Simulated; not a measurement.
# ZrGe3O8: the band gap up the ladder of functionals

One table from this session's results is given with a row withheld; the runs are named, their logs left out.

Program: an electronic-structure code. PAW datasets, plane waves. These are computed values for a spin-unpolarised cell that may be hypothetical; none is a measurement.

## Starting point

The cell was relaxed beforehand with r2SCAN.

The symmetry is Cmmm (No. 65, orthorhombic); a = 6.326 Å, b = 6.481 Å, c = 5.971 Å in the conventional setting, 10.20 Å³ an atom. Around Zr lie 6 O at 2.06–2.08 Å; around Ge lie 6 O at 1.89–1.93 Å; around O lie 2 Ge at 1.93 Å and 1 Zr at 2.08 Å; around O lie 2 Ge at 1.88–1.89 Å and 1 Zr at 2.06 Å; around Ge lie 6 O at 1.88–1.97 Å.

Coordinates:

```
Zr Ge O
1.0
     3.24053   -3.16301    0.00000
     3.24053    3.16301    0.00000
     0.00000    0.00000    5.97095
Zr Ge O
1 3 8
Direct
  0.50000 0.50000 0.00000
  0.00000 0.00000 0.74133
  0.50000 0.50000 0.50000
  0.00000 0.00000 0.25867
  0.17976 0.17976 0.00000
  0.82024 0.82024 0.00000
  0.70190 0.29810 0.73014
  0.29810 0.70190 0.73014
  0.19574 0.19574 0.50000
  0.80426 0.80426 0.50000
  0.70190 0.29810 0.26986
  0.29810 0.70190 0.26986
```

Set-up of the first run:

Input file input.yaml:

```yaml
crystal:
  lattice:
    - [3.2405313322, -3.1630147376, 0.0]
    - [3.2405313322, 3.1630147376, 0.0]
    - [0.0, 0.0, 5.9709523202]
  atoms:
    - { symbol: Zr, position: [0.5, 0.5, 0.0] }
    - { symbol: Ge, position: [0.0, 0.0, 0.741327471] }
    - { symbol: O, position: [0.1797593906, 0.1797593906, 0.0] }
    - { symbol: O, position: [0.8202406094, 0.8202406094, 0.0] }
    - { symbol: O, position: [0.7019034865, 0.2980965135, 0.7301429826] }
    - { symbol: O, position: [0.2980965135, 0.7019034865, 0.7301429826] }
    - { symbol: Ge, position: [0.5, 0.5, 0.5] }
    - { symbol: Ge, position: [0.0, 0.0, 0.258672529] }
    - { symbol: O, position: [0.1957378748, 0.1957378748, 0.5] }
    - { symbol: O, position: [0.8042621252, 0.8042621252, 0.5] }
    - { symbol: O, position: [0.7019034865, 0.2980965135, 0.2698570174] }
    - { symbol: O, position: [0.2980965135, 0.7019034865, 0.2698570174] }
kpoints:
  mp_grid: { grid: [6, 6, 4] }
  band_path:
    path:
      - [[0.0, 0.0, 0.0], [0.5, 0.5, -4.327468380563e-34], [0.5118174230254, 0.4881825769746, -4.252848926756e-34]]
      - [[0.4881825769746, -0.4881825769746, 3.082560146448e-34], [0.0, 0.0, 0.0], [3.872575567656e-51, -4.171278032299e-51, 0.5], [0.4881825769746, -0.4881825769746, 0.5]]
      - [[0.5118174230254, 0.4881825769746, 0.5], [0.5, 0.5, 0.5], [0.5, 0.5, -4.327468380563e-34]]
      - [[0.0, 0.0, 0.0], [0.5, 1.546428389763e-17, -5.851443901541e-35], [0.5, 1.546428389763e-17, 0.5], [3.872575567656e-51, -4.171278032299e-51, 0.5], [0.5, 0.5, 0.5]]
    npoints: 10
hamiltonian:
  xc: pbe
scf:
  occupations: { method: fermi_dirac, width: 0.02 }
  n_extra_bands: 7
output:
  forces: true
  stress: true
  eigenvalues: true
```

Among the steps run: PBE band path; Single point with r2SCAN; HSE06; PBE+SOC at the same geometry; PBE0 at the same geometry.

One table of the session follows, with a row left open; its other results are not shown here.

| level | gap (eV) |
| --- | --- |
| PBE | 2.01 |
| r2SCAN | 2.66 |
| HSE06 | ? |
| PBE+SOC | 2.01 |
| PBE0 | 4.55 |

Q: Estimate the row for HSE06 from the others.

The run gave: gap (eV): 3.81. In the column «gap (eV)» it lies between r2SCAN (2.66) and PBE0 (4.55).

Meshes: PBE 6×6×4, r2SCAN 6×6×4, HSE06 4×4×4, PBE+SOC 6×6×4, PBE0 4×4×4

What this shows: PBE gives the least gap, 2.01 eV, and PBE0 the largest, 4.55 eV. PBE reaches 53 % of the HSE06 value, and r2SCAN 70 %. PBE0 lies 0.74 eV above HSE06, which differs from it by screening the long-range exchange.

To keep in mind: Warnings in the runs' records: stress exchange threshold loose, stress scf threshold loose.

Run times: 5 timed runs behind this (inputs of 12 atoms) took 3.3 to 94 s of wall time each (median 10 s), on one NVIDIA H100 GPU, with 2 threads of AMD EPYC 7R13 (Zen 3). For example: PBE band structure, 3.3 s; r2SCAN single point, 4.3 s; PBE0 single point, 92 s; HSE06 single point, 94 s. Each time covers all that its run computed. The hosts were shared, and the program was a development build.
